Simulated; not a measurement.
# Ta3WN2: one candidate of a structure search, part 2 of 3

Where does this trial cell of Ta3WN2 go when cell and atoms are let free?

DFT PBE, scalar-relativistic, plane waves, PAW. Earlier steps stand in the parts before.

### 4 A loose first relaxation

Input file input.yaml:

```yaml
crystal:
  lattice:
    - [6.38236931, 0.0, 0.0]
    - [-3.19118465, 5.52729396, 0.0]
    - [0.0, 0.0, 5.3703309]
  atoms:
    - { symbol: Ta, position: [0.33333333, 0.66666667, 0.5] }
    - { symbol: Ta, position: [0.66666667, 0.33333333, 0.5] }
    - { symbol: Ta, position: [0.0, 0.0, 0.5] }
    - { symbol: W, position: [0.0, 0.0, 0.0] }
    - { symbol: "N", position: [0.33333333, 0.66666667, 0.0] }
    - { symbol: "N", position: [0.66666667, 0.33333333, 0.0] }
basis:
  ecutwfc: 420
kpoints:
  mp_grid: { grid: [3, 3, 4] }
hamiltonian:
  xc: pbe
scf:
  occupations: { method: gaussian, width: 0.1 }
  lower_state_search: "off"
output:
  forces: true
  stress: true
  eigenvalues: true
relax:
  adjacent_minimum: "off"
  f_tol: 0.04
  max_steps: 70
  cell: { stress_tol: 0.4 }
```

On the command line:

```
$ dft run input.yaml --threads 1 --pin off --max-ram 2560MiB --backend cpu --events-out ev --progress --plain --runs-dir out
```

Standard output:

```text
Warning: RAYON_NUM_THREADS=1 ignored (pool sized by the plan → 1); use --threads N
Engine: dft, x86_64-unknown-linux-gnu
Pseudopotentials: kind: paw
Pseudopotential: Ta, paw, valence charge 13, recommended cutoff 420 eV (normal), Ta.paw
Pseudopotential: W, paw, valence charge 14, recommended cutoff 420 eV (normal), W.paw
Pseudopotential: N, paw, valence charge 5, recommended cutoff 420 eV (normal), N.paw
Functional definition: PBE
  parameter kappa = 0.804
  parameter beta = 0.06672455060314922
  exchange = pbe_x(kappa = kappa, mu = beta*pi^2/3)
  correlation = pbe_c(beta = beta)
Crystal: 6 atoms, lattice volume = 189.450 Å³
Basis set: ecut = 420 eV, 3701 PW (Γ), exchange–correlation on 90×90×72 points (8 copies of the dense FFT grid, shifted against one another)
Bands: 38, of which v1, the nominal top of the filled ones, is band 32 counted from 1 (31 counted from 0)
Symmetry: 24 space group operations
Space group: P6/mmm (ITA 191), of the structure as read, at distance tolerance 5.7e-5 Å
k-points: 9 of 36
Non-local potential: Ta, projectors of the file, l = 0: 3, l = 1: 2, l = 2: 2, l = 3: 1
Non-local potential: W, projectors of the file, l = 0: 3, l = 1: 2, l = 2: 2, l = 3: 1
Non-local potential: N, projectors of the file, l = 0: 2, l = 1: 2, l = 2: 1
PAW form: soft (Blöchl's): semilocal exchange-correlation on the pseudo side does not see the compensation charge
PAW one-centre angular grid: Ta, 590 points (default); XC on 64 Gauss nodes
PAW one-centre angular grid: W, 590 points (default); XC on 64 Gauss nodes
PAW one-centre angular grid: N, 110 points (default); XC on 64 Gauss nodes
Initial density: superposition of atomic densities (neutral atoms: chi_scale 0, normalization atom), corrected by the library's trained network
Initial wavefunctions: pseudopotential atomic-orbital guess
Functional: x = pbe(κ = 0.804, μ = 0.2195149727645171), c = pbe(β = 0.06672455060314922)
SCF iter   1: F=—  HF=-40926.794431 eV  |F-HF|=—  |Δ(HF+E_count)|=         —  Δρ=1.44e-2  dr2=1.16e0  ethr=1.77e-3  ⟨swp⟩=5.3  Hψ=1150  notcnv=0
preconditioner: auto → Kerker (q_TF=auto, 2.271 Å⁻¹)  [metal: Δε(μ)=0.017 eV  Ē_g=3.358 eV  σ=0.100 eV  W_gap=0.09  n_scr=26 (ndim 8)  ℏωp=15.0 eV  f_vac=0.000  D(μ)=13.53/eV (n_scr^D=138)]
SCF iter   2: F=—  HF=-40926.762114 eV  |F-HF|=—  |Δ(HF+E_count)|=   3.23e-2  Δρ=5.00e-3  dr2=1.08e-1  ethr=1.77e-3  ⟨swp⟩=1.0  Hψ=414  notcnv=0
SCF iter   3: F=—  HF=-40926.761111 eV  |F-HF|=—  |Δ(HF+E_count)|=   1.00e-3  Δρ=1.64e-3  dr2=6.70e-3  ethr=1.72e-4  ⟨swp⟩=1.2  Hψ=345  notcnv=0
SCF iter   4: F=—  HF=-40926.761859 eV  |F-HF|=—  |Δ(HF+E_count)|=   7.48e-4  Δρ=2.97e-4  dr2=1.64e-4  ethr=1.06e-5  ⟨swp⟩=1.7  Hψ=368  notcnv=0
SCF iter   5: F=—  HF=-40926.761956 eV  |F-HF|=—  |Δ(HF+E_count)|=   9.66e-5  Δρ=1.40e-4  dr2=4.48e-5  ethr=2.61e-7  ⟨swp⟩=2.2  Hψ=467  notcnv=0
SCF iter   6: F=—  HF=-40926.761820 eV  |F-HF|=—  |Δ(HF+E_count)|=   1.35e-4  Δρ=6.14e-5  dr2=1.67e-5  ethr=7.10e-8  ⟨swp⟩=2.0  Hψ=438  notcnv=0
SCF iter   7: F=—  HF=-40926.761820 eV  |F-HF|=—  |Δ(HF+E_count)|=   3.16e-7  Δρ=2.02e-5  dr2=1.44e-6  ethr=2.65e-8  ⟨swp⟩=1.8  Hψ=363  notcnv=0
SCF iter   8: F=—  HF=-40926.761820 eV  |F-HF|=—  |Δ(HF+E_count)|=   2.09e-7  Δρ=8.99e-6  dr2=2.25e-7  ethr=2.28e-9  ⟨swp⟩=2.0  Hψ=451  notcnv=0
SCF iter   9: F=-40926.761820 eV  HF=-40926.761820 eV  |F-HF|=4.48e-9  |Δ(HF+E_count)|=   6.51e-9  Δρ=2.17e-6  dr2=1.41e-8  ethr=1.59e-10  ⟨swp⟩=5.6  Hψ=1204  notcnv=0
SCF 1 converged in 9 iterations: F = -40926.761820 eV  dr2 = 1.41e-8
relax step   1: F+E_penalty+E_count = -40926.76182035 eV  Δ(F+E_penalty+E_count) = +0.000e0 eV  max|allowed force component| = 2.698e-17 eV/Å  Δτ_max = 0.0000 Å  P = -26.780 GPa  Ω = 189.450 Å³  (9 SCF iters, dr2 threshold 1.00e-7 eV, accepted)
Crystal: 6 atoms, lattice volume = 170.392 Å³
Basis set: ecut = 420 eV, 3359 PW (Γ), exchange–correlation on 90×90×72 points (8 copies of the dense FFT grid, shifted against one another)
Initial density: handed on by an earlier stage of this run
Initial wavefunctions: those handed on with the density
iter 1 solved again at ethr=2.32e-3 eV; its pass at ethr=3.10e-3 eV (dr2=1.46e0 eV) is discarded
SCF iter   1: F=—  HF=-40930.460137 eV  |F-HF|=—  |Δ(HF+E_count)|=         —  Δρ=1.71e-2  dr2=1.48e0  ethr=2.32e-3  ⟨swp⟩=1.0  Hψ=1897  notcnv=0
preconditioner: auto → Kerker (q_TF=auto, 2.311 Å⁻¹)  [metal: Δε(μ)=0.062 eV  Ē_g=3.604 eV  σ=0.100 eV  W_gap=0.32  n_scr=26 (ndim 8)  ℏωp=15.8 eV  f_vac=0.000  D(μ)=9.79/eV (n_scr^D=94)]
SCF iter   2: F=—  HF=-40930.362760 eV  |F-HF|=—  |Δ(HF+E_count)|=   9.74e-2  Δρ=5.27e-3  dr2=1.43e-1  ethr=2.32e-3  ⟨swp⟩=1.0  Hψ=342  notcnv=0
SCF iter   3: F=—  HF=-40930.352367 eV  |F-HF|=—  |Δ(HF+E_count)|=   1.04e-2  Δρ=1.48e-3  dr2=7.65e-3  ethr=2.26e-4  ⟨swp⟩=1.8  Hψ=357  notcnv=0
SCF iter   4: F=—  HF=-40930.352341 eV  |F-HF|=—  |Δ(HF+E_count)|=   2.52e-5  Δρ=5.70e-4  dr2=1.08e-3  ethr=1.21e-5  ⟨swp⟩=1.9  Hψ=391  notcnv=0
SCF iter   5: F=—  HF=-40930.352303 eV  |F-HF|=—  |Δ(HF+E_count)|=   3.84e-5  Δρ=3.12e-4  dr2=2.71e-4  ethr=1.72e-6  ⟨swp⟩=2.6  Hψ=480  notcnv=0
SCF iter   6: F=—  HF=-40930.352310 eV  |F-HF|=—  |Δ(HF+E_count)|=   6.95e-6  Δρ=9.62e-5  dr2=3.42e-5  ethr=4.30e-7  ⟨swp⟩=2.2  Hψ=523  notcnv=0
SCF iter   7: F=—  HF=-40930.352315 eV  |F-HF|=—  |Δ(HF+E_count)|=   5.04e-6  Δρ=3.44e-5  dr2=2.44e-6  ethr=5.44e-8  ⟨swp⟩=2.0  Hψ=427  notcnv=0
SCF iter   8: F=-40930.352315 eV  HF=-40930.352316 eV  |F-HF|=1.94e-7  |Δ(HF+E_count)|=   5.23e-7  Δρ=1.06e-5  dr2=3.47e-7  ethr=9.52e-10  ⟨swp⟩=8.8  Hψ=1468  notcnv=0
SCF 2 converged in 8 iterations: F = -40930.352315 eV  dr2 = 3.47e-7
relax step   2: F+E_penalty+E_count = -40930.35231542 eV  Δ(F+E_penalty+E_count) = -3.590e0 eV  max|allowed force component| = 3.180e-17 eV/Å  Δτ_max = 0.0000 Å  P = -27.923 GPa  Ω = 170.392 Å³  energy of the carried Pulay correction = +1.427e-2 eV  (8 SCF iters, dr2 threshold 6.00e-7 eV, accepted)
Crystal: 6 atoms, lattice volume = 152.653 Å³
Basis set: ecut = 420 eV, 2963 PW (Γ), exchange–correlation on 90×90×72 points (8 copies of the dense FFT grid, shifted against one another)
iter 1 solved again at ethr=1.78e-3 eV; its pass at ethr=3.10e-3 eV (dr2=1.12e0 eV) is discarded
SCF iter   1: F=—  HF=-40933.796615 eV  |F-HF|=—  |Δ(HF+E_count)|=         —  Δρ=1.63e-2  dr2=1.14e0  ethr=1.78e-3  ⟨swp⟩=1.0  Hψ=1995  notcnv=0
preconditioner: auto → Kerker (q_TF=auto, 2.354 Å⁻¹)  [metal: Δε(μ)=0.065 eV  Ē_g=3.959 eV  σ=0.100 eV  W_gap=0.35  n_scr=26 (ndim 8)  ℏωp=16.7 eV  f_vac=0.000  D(μ)=9.41/eV (n_scr^D=94)]
SCF iter   2: F=—  HF=-40933.700149 eV  |F-HF|=—  |Δ(HF+E_count)|=   9.65e-2  Δρ=6.07e-3  dr2=1.53e-1  ethr=1.78e-3  ⟨swp⟩=1.2  Hψ=344  notcnv=0
SCF iter   3: F=—  HF=-40933.685763 eV  |F-HF|=—  |Δ(HF+E_count)|=   1.44e-2  Δρ=1.68e-3  dr2=6.35e-3  ethr=2.42e-4  ⟨swp⟩=1.9  Hψ=379  notcnv=0
SCF iter   4: F=—  HF=-40933.684949 eV  |F-HF|=—  |Δ(HF+E_count)|=   8.14e-4  Δρ=6.48e-4  dr2=1.20e-3  ethr=1.01e-5  ⟨swp⟩=2.1  Hψ=430  notcnv=0
SCF iter   5: F=—  HF=-40933.684867 eV  |F-HF|=—  |Δ(HF+E_count)|=   8.27e-5  Δρ=2.54e-4  dr2=1.48e-4  ethr=1.91e-6  ⟨swp⟩=2.1  Hψ=411  notcnv=0
SCF iter   6: F=—  HF=-40933.684860 eV  |F-HF|=—  |Δ(HF+E_count)|=   6.43e-6  Δρ=7.97e-5  dr2=2.21e-5  ethr=2.34e-7  ⟨swp⟩=2.0  Hψ=483  notcnv=0
SCF iter   7: F=—  HF=-40933.684863 eV  |F-HF|=—  |Δ(HF+E_count)|=   2.47e-6  Δρ=2.65e-5  dr2=1.96e-6  ethr=3.51e-8  ⟨swp⟩=1.9  Hψ=378  notcnv=0
SCF iter   8: F=-40933.684863 eV  HF=-40933.684863 eV  |F-HF|=8.08e-10  |Δ(HF+E_count)|=   1.95e-7  Δρ=4.49e-6  dr2=2.99e-8  ethr=9.52e-10  ⟨swp⟩=7.4  Hψ=1386  notcnv=0
SCF 3 converged in 8 iterations: F = -40933.684863 eV  dr2 = 2.99e-8
relax step   3: F+E_penalty+E_count = -40933.68486279 eV  Δ(F+E_penalty+E_count) = -3.333e0 eV  max|allowed force component| = 7.787e-17 eV/Å  Δτ_max = 0.0000 Å  P = -27.204 GPa  Ω = 152.653 Å³  energy of the carried Pulay correction = +2.896e-2 eV  (8 SCF iters, dr2 threshold 6.00e-7 eV, accepted)
[... 13 lines left out ...]
relax step   4: F+E_penalty+E_count = -40936.82424514 eV  Δ(F+E_penalty+E_count) = -3.139e0 eV  max|allowed force component| = 3.123e-17 eV/Å  Δτ_max = 0.0000 Å  P = -24.008 GPa  Ω = 134.353 Å³  energy of the carried Pulay correction = +4.572e-2 eV  (8 SCF iters, dr2 threshold 6.00e-7 eV, accepted)
[... 12 lines left out ...]
relax step   5: F+E_penalty+E_count = -40939.22685426 eV  Δ(F+E_penalty+E_count) = -2.403e0 eV  max|allowed force component| = 4.086e-17 eV/Å  Δτ_max = 0.0000 Å  P = -11.573 GPa  Ω = 114.291 Å³  energy of the carried Pulay correction = +6.618e-2 eV  (8 SCF iters, dr2 threshold 6.00e-7 eV, accepted)
[... 12 lines left out ...]
relax step   6: F+E_penalty+E_count = -40940.63409648 eV  Δ(F+E_penalty+E_count) = -1.407e0 eV  max|allowed force component| = 5.705e-17 eV/Å  Δτ_max = 0.0000 Å  P = -9.404 GPa  Ω = 103.542 Å³  energy of the carried Pulay correction = +7.779e-2 eV  (8 SCF iters, dr2 threshold 6.00e-7 eV, accepted)
[... 11 lines left out ...]
relax step   7: F+E_penalty+E_count = -40941.25366367 eV  Δ(F+E_penalty+E_count) = -6.196e-1 eV  max|allowed force component| = 3.203e-17 eV/Å  Δτ_max = 0.0000 Å  P = +1.549 GPa  Ω = 92.288 Å³  energy of the carried Pulay correction = +9.098e-2 eV  (7 SCF iters, dr2 threshold 6.00e-7 eV, accepted)
[... 11 lines left out ...]
relax step   8: F+E_penalty+E_count = -40941.25804005 eV  Δ(F+E_penalty+E_count) = -4.376e-3 eV  max|allowed force component| = 2.120e-17 eV/Å  Δτ_max = 0.0000 Å  P = +0.142 GPa  Ω = 92.881 Å³  energy of the carried Pulay correction = +9.022e-2 eV  (6 SCF iters, dr2 threshold 6.00e-7 eV, accepted)
[... 12 lines left out ...]
relax step   9: F+E_penalty+E_count = -40941.25842415 eV  Δ(F+E_penalty+E_count) = -3.841e-4 eV  max|allowed force component| = 2.778e-17 eV/Å  Δτ_max = 0.0000 Å  P = +0.069 GPa  Ω = 92.841 Å³  energy of the carried Pulay correction = +9.025e-2 eV  (6 SCF iters, dr2 threshold 6.00e-7 eV, accepted)
Basis set: ecut = 420 eV, 1785 PW (Γ), exchange–correlation on 72×72×64 points (8 copies of the dense FFT grid, shifted against one another)
Initial wavefunctions: pseudopotential atomic-orbital guess (no wavefunctions were taken with the density)
iter 1 solved again at ethr=1.21e-7 eV; its pass at ethr=3.10e-3 eV (dr2=7.62e-5 eV) is discarded
SCF iter   1: F=—  HF=-40941.245355 eV  |F-HF|=—  |Δ(HF+E_count)|=         —  Δρ=4.16e-4  dr2=2.66e-5  ethr=1.21e-7  ⟨swp⟩=3.3  Hψ=2203  notcnv=0
preconditioner: auto → Resta (q_TF=auto, 2.558 Å⁻¹)  ε∞=15.8  [insulator: Δε(μ)=0.232 eV  Ē_g=5.577 eV  σ=0.100 eV  W_gap=0.71  n_scr=20 (ndim 8)  ℏωp=21.5 eV  f_vac=0.000  D(μ)=4.76/eV (n_scr^D=46)  ε∞_Penn≈15.8]
SCF iter   2: F=—  HF=-40941.245408 eV  |F-HF|=—  |Δ(HF+E_count)|=   5.29e-5  Δρ=2.11e-4  dr2=4.72e-6  ethr=4.22e-8  ⟨swp⟩=2.0  Hψ=455  notcnv=0
SCF iter   3: F=—  HF=-40941.245436 eV  |F-HF|=—  |Δ(HF+E_count)|=   2.73e-5  Δρ=2.83e-5  dr2=1.38e-7  ethr=7.49e-9  ⟨swp⟩=2.0  Hψ=474  notcnv=0
iter 4 did not close the SCF: its close was put off for the readings that it lacked (scf_convergence_deferred on its scf_iter line)
SCF iter   4: F=-40941.245436 eV  HF=-40941.245436 eV  |F-HF|=6.55e-10  |Δ(HF+E_count)|=   5.30e-7  Δρ=1.72e-6  dr2=2.09e-9  ethr=2.19e-10  ⟨swp⟩=2.0  Hψ=473  notcnv=0
iter 5 did not close the SCF: its close was put off for the readings that it lacked (scf_convergence_deferred on its scf_iter line)
SCF iter   5: F=-40941.245436 eV  HF=-40941.245436 eV  |F-HF|=5.09e-11  |Δ(HF+E_count)|=  2.33e-10  Δρ=3.17e-7  dr2=1.28e-10  ethr=3.31e-12  ⟨swp⟩=2.2  Hψ=468  notcnv=0
SCF iter   6: F=-40941.245436 eV  HF=-40941.245436 eV  |F-HF|=7.28e-12  |Δ(HF+E_count)|=    0.00e0  Δρ=6.39e-8  dr2=3.87e-12  ethr=1.00e-12  ⟨swp⟩=2.1  Hψ=853  notcnv=0
SCF 10 converged in 6 iterations: F = -40941.245436 eV  dr2 = 3.87e-12
relax step  10: F+E_penalty+E_count = -40941.24543619 eV  Δ(F+E_penalty+E_count) = +1.299e-2 eV  max|allowed force component| = 2.466e-17 eV/Å  Δτ_max = 0.0000 Å  P = -0.119 GPa  Ω = 92.841 Å³  stress off target by 1.36e-1 GPa  SCF on the basis re-selected at this cell (its energy is not comparable with the rows above)  (6 SCF iters)
basis re-selected at this cell: Δ(F+E_penalty+E_count) = +1.299e-2 eV, ΔP = -0.188 GPa vs the last step (what re-selecting the basis moved, of the pressure what is left beyond the Pulay correction that the steps carried, after the strain that the cell walked since its last selection, with what the two solves' SCF thresholds leave and, on support functions, any second-order correction that the steps lacked; it is no measure of the basis error at this ecutwfc). The dense FFT grid was sized anew with the basis: this SCF ran on 36×36×32 points, the steps before it on 45×45×36, so part of this shift can come from that change (see relax.cell in the input reference). This SCF's stress stands 1.36e-1 GPa from its target on what of the cell is left free (relax.cell.stress_tol is 4.00e-1 GPa) and its largest allowed force component is 2.47e-17 eV/Å (relax.f_tol is 4.00e-2 eV/Å): within both
SCF converged after 6 iterations
Free energy (F): -40941.245436 eV
Harris-Foulkes:  -40941.245436 eV  (|F-HF|=7.28e-12)
Internal energy: -40941.221616 eV  (E = F + TS)
E sigma→0 (E₀):  -40941.233526 eV
Entropy (-TS):   -0.023821 eV (-3.970 meV/atom)
Fermi energy:    16.123371 eV
--- Per-component energies (eV) ---
  E_band       = -534.395646
  E_kinetic    = 1794.907472
  E_local      = -3164.849347  (includes V_loc(G=0)·N_el)
  E_nonlocal   = 144.934710
  E_hartree    = 1094.005152
  E_xc         = -1036.065923
  E_vxc        = -995.216871  (∫ρ·V_xc dr)
  E_paw        = -34007.070357  (= ΣΔE_a)
  E_vpaw       = -502.182426  (= ΣTr[D̂ρ^β])
  E_aug_tail   = 0.000585  (compensation charges beyond the density's cutoff)
  E_ewald      = -5767.083907
  E_smearing   = -0.023821  (= −TS)
  E_closure    = 0.000000  (closes the sum)
  Σ components = -40941.245436   (vs F -40941.245436, Δ=0.00e0)
--- Forces (eV/Å), atoms counted from 1 ---
  atom   1  Ta     0.00000000    -0.00000000     0.00000000
  atom   2  Ta    -0.00000000     0.00000000     0.00000000
  atom   3  Ta     0.00000000     0.00000000     0.00000000
  atom   4  W      0.00000000     0.00000000     0.00000000
  atom   5  N      0.00000000    -0.00000000     0.00000000
  atom   6  N     -0.00000000     0.00000000     0.00000000
  max |Σ_I F_I| component: 4.70e-18 eV/Å
--- Stress (GPa, compression-positive) ---
       -0.136238      -0.000000       0.000000
       -0.000000      -0.136238       0.000000
        0.000000       0.000000      -0.084606
  P = ⅓ Tr σ = -0.1190 GPa (-1.190 kbar)
--- Band table (eV; the first three rows and the last of 9) ---
  k-point 0: bands = ["-59.0431", "-51.9845", "-51.8904", "-50.9828", "-24.2480", "-23.2547", "-23.2547", "-18.7225", "-18.7225", "-18.6260", "-18.4749", "-18.3496", "-18.3496", "-17.3058", "-17.3058", "-17.2551", "1.5252", "3.1066", "9.6267", "10.9960", "11.6539", "11.6539", "11.6758", "11.6758", "13.0052", "14.0531", "14.0531", "14.5666", "15.4517", "15.4517", "16.3024", "16.3024", "16.3319", "16.3319", "16.5629", "16.5629", "17.3100", "18.1827"]
  k-point 1: bands = ["-59.0386", "-51.9845", "-51.8904", "-50.9941", "-23.9176", "-23.2496", "-23.2496", "-18.7221", "-18.7221", "-18.6400", "-18.4805", "-18.3549", "-18.3549", "-17.8351", "-17.3173", "-17.3173", "1.8415", "3.3950", "9.5802", "11.3744", "11.3744", "12.0541", "12.2945", "12.2945", "12.6415", "13.0692", "13.9058", "13.9058", "15.4711", "15.4711", "16.2602", "16.2602", "16.5152", "16.5152", "16.5906", "17.1875", "17.1875", "17.9815"]
  k-point 2: bands = ["-59.0340", "-51.9846", "-51.8903", "-51.0054", "-23.5234", "-23.2444", "-23.2444", "-18.7216", "-18.7216", "-18.6936", "-18.4859", "-18.4272", "-18.3602", "-18.3602", "-17.3287", "-17.3287", "2.2074", "3.7249", "9.0839", "11.1373", "11.1373", "11.6403", "11.8993", "13.2003", "13.2003", "13.6890", "13.6890", "15.5440", "15.5440", "15.9304", "16.5588", "16.7649", "16.7649", "16.7902", "16.7902", "17.0868", "17.0868", "17.2373"]
  k-point 8: bands = ["-59.0340", "-51.9357", "-51.9357", "-51.0101", "-23.5234", "-23.2457", "-23.2457", "-18.7956", "-18.5689", "-18.5689", "-18.5615", "-18.5615", "-18.4852", "-18.0398", "-17.4222", "-17.4222", "2.9428", "2.9428", "10.2784", "10.7381", "10.7381", "12.2816", "12.3313", "12.3313", "12.8035", "12.8035", "14.3524", "14.3524", "15.1886", "15.5815", "15.5815", "16.1631", "16.1940", "16.7231", "16.7231", "17.9372", "18.0363", "18.0363"]
--- Relaxed structure (9 steps of the walk, 9 accepted, 1 SCFs on fresh bases) ---
  F+E_penalty+E_count = -40941.24543619 eV   max|allowed force component| = 2.466e-17 eV/Å   (the final SCF, on the basis selected at the relaxed cell)
  cell:  # Å, volume = 92.8413 Å³
    - [4.8823542770673205, -2.208293229962389e-9, 0.0]
    - [-2.441177136621222, 4.228242835320055, 0.0]
    - [0.0, 0.0, 4.497302347595805]
  atoms:
    - { symbol: Ta, position: [0.3333333333333333, 0.6666666666666667, 0.5] }
    - { symbol: Ta, position: [0.6666666666666667, 0.33333333333333337, 0.5] }
    - { symbol: Ta, position: [-1.1474147873173482e-35, 2.095327815921255e-35, 0.5] }
    - { symbol: W, position: [7.112679578486287e-36, -1.039724195844949e-35, 0.0] }
    - { symbol: N, position: [0.3333333333333333, 0.6666666666666667, 0.0] }
    - { symbol: N, position: [0.6666666666666667, 0.33333333333333337, 0.0] }
```

Wall time 85 s (1 thread of Intel Xeon at 2.50GHz (Skylake/Cascade Lake), shared host); peak memory 0.48 GiB.

The steps of the relaxation:

| step | energy from step 1 (eV/cell) | largest force component (eV/Å) | pressure (GPa) | volume (Å³) |
| --- | --- | --- | --- | --- |
| 1 | 0.0000 | 0.0000 | -26.78 | 189.45 |
| 2 | -3.5905 | 0.0000 | -27.92 | 170.39 |
| 3 | -6.9230 | 0.0000 | -27.20 | 152.65 |
| 4 | -10.0624 | 0.0000 | -24.01 | 134.35 |
| 5 | -12.4650 | 0.0000 | -11.57 | 114.29 |
| 6 | -13.8723 | 0.0000 | -9.40 | 103.54 |
| 7 | -14.4918 | 0.0000 | 1.55 | 92.29 |
| 8 | -14.4962 | 0.0000 | 0.14 | 92.88 |
| 9 | -14.4966 | 0.0000 | 0.07 | 92.84 |
| 10 | -14.4836 | 0.0000 | -0.12 | 92.84 |

Step 1 is the start. Step 10 repeats the geometry before it on a plane-wave basis chosen anew for that cell, so its energy need not be comparable with the rows above.

|  | before | after | change |
| --- | --- | --- | --- |
| a (Å) | 6.382 | 4.882 | -23.5 % |
| b (Å) | 6.382 | 4.882 | -23.5 % |
| c (Å) | 5.370 | 4.497 | -16.3 % |
| volume (Å³/atom) | 31.58 | 15.47 | -51.0 % |
| shortest distance (Å) | 2.685 | 2.249 | -16.3 % |
| space group (0.01 Å) | P6/mmm | P6/mmm | same |

The run keeps the 24 symmetry operations of the start, so it could not have lowered the symmetry.

### 5 Another rough relaxation

The end of the coarse run is made exact in the group found at a tolerance of 0.06 Å and reduced to its primitive cell.

Input file input.yaml:

```yaml
crystal:
  lattice:
    - [4.8823542771, 0.0, 0.0]
    - [-2.4411771385, 4.2282428342, 0.0]
    - [0.0, 0.0, 4.4973023476]
  atoms:
    - { symbol: Ta, position: [0.3333333333, 0.6666666667, 0.5] }
    - { symbol: Ta, position: [0.6666666667, 0.3333333333, 0.5] }
    - { symbol: Ta, position: [0.0, 0.0, 0.5] }
    - { symbol: W, position: [0.0, 0.0, 0.0] }
    - { symbol: "N", position: [0.3333333333, 0.6666666667, 0.0] }
    - { symbol: "N", position: [0.6666666667, 0.3333333333, 0.0] }
basis:
  ecutwfc: 420
kpoints:
  mp_grid: { grid: [6, 6, 4] }
hamiltonian:
  xc: pbe
scf:
  occupations: { method: gaussian, width: 0.1 }
  lower_state_search: "off"
output:
  forces: true
  stress: true
  eigenvalues: true
relax:
  adjacent_minimum: "off"
  f_tol: 0.04
  max_steps: 70
  cell: { stress_tol: 0.4 }
```

On the command line:

```
$ dft run input.yaml --threads 1 --pin off --max-ram 2560MiB --backend cpu --events-out ev --progress --plain --runs-dir out
```

Standard output, shortened:

```text
[...]
relax step   2: F+E_penalty+E_count = -40941.26184587 eV  Δ(F+E_penalty+E_count) = -1.847e-8 eV  max|allowed force component| = 7.228e-17 eV/Å  Δτ_max = 0.0000 Å  P = -0.197 GPa  Ω = 92.841 Å³  stress off target by 2.26e-1 GPa  SCF on the basis re-selected at this cell (its energy is not [...]
SCF converged after 6 iterations
Free energy (F): -40941.261846 eV
[...]
E sigma→0 (E₀):  -40941.250645 eV
[...]
    - [-2.441177138512238, 4.228242834236538, 0.0]
    - [0.0, 0.0, 4.4973023476]
  atoms:
    - { symbol: Ta, position: [0.33333333333333337, 0.6666666666666667, 0.5] }
    - { symbol: Ta, position: [0.6666666666666667, 0.33333333333333337, 0.5] }
    - { symbol: Ta, position: [0.0, 0.0, 0.5] }
    - { symbol: W, position: [0.0, 0.0, 0.0] }
    - { symbol: N, position: [0.33333333333333337, 0.6666666666666667, 0.0] }
    - { symbol: N, position: [0.6666666666666667, 0.33333333333333337, 0.0] }
```

Run time: 20 s. Hardware: 1 thread of Intel Xeon at 2.50GHz (Skylake/Cascade Lake), shared host; peak memory 0.43 GiB.

(Continued in part 3 of 3.)
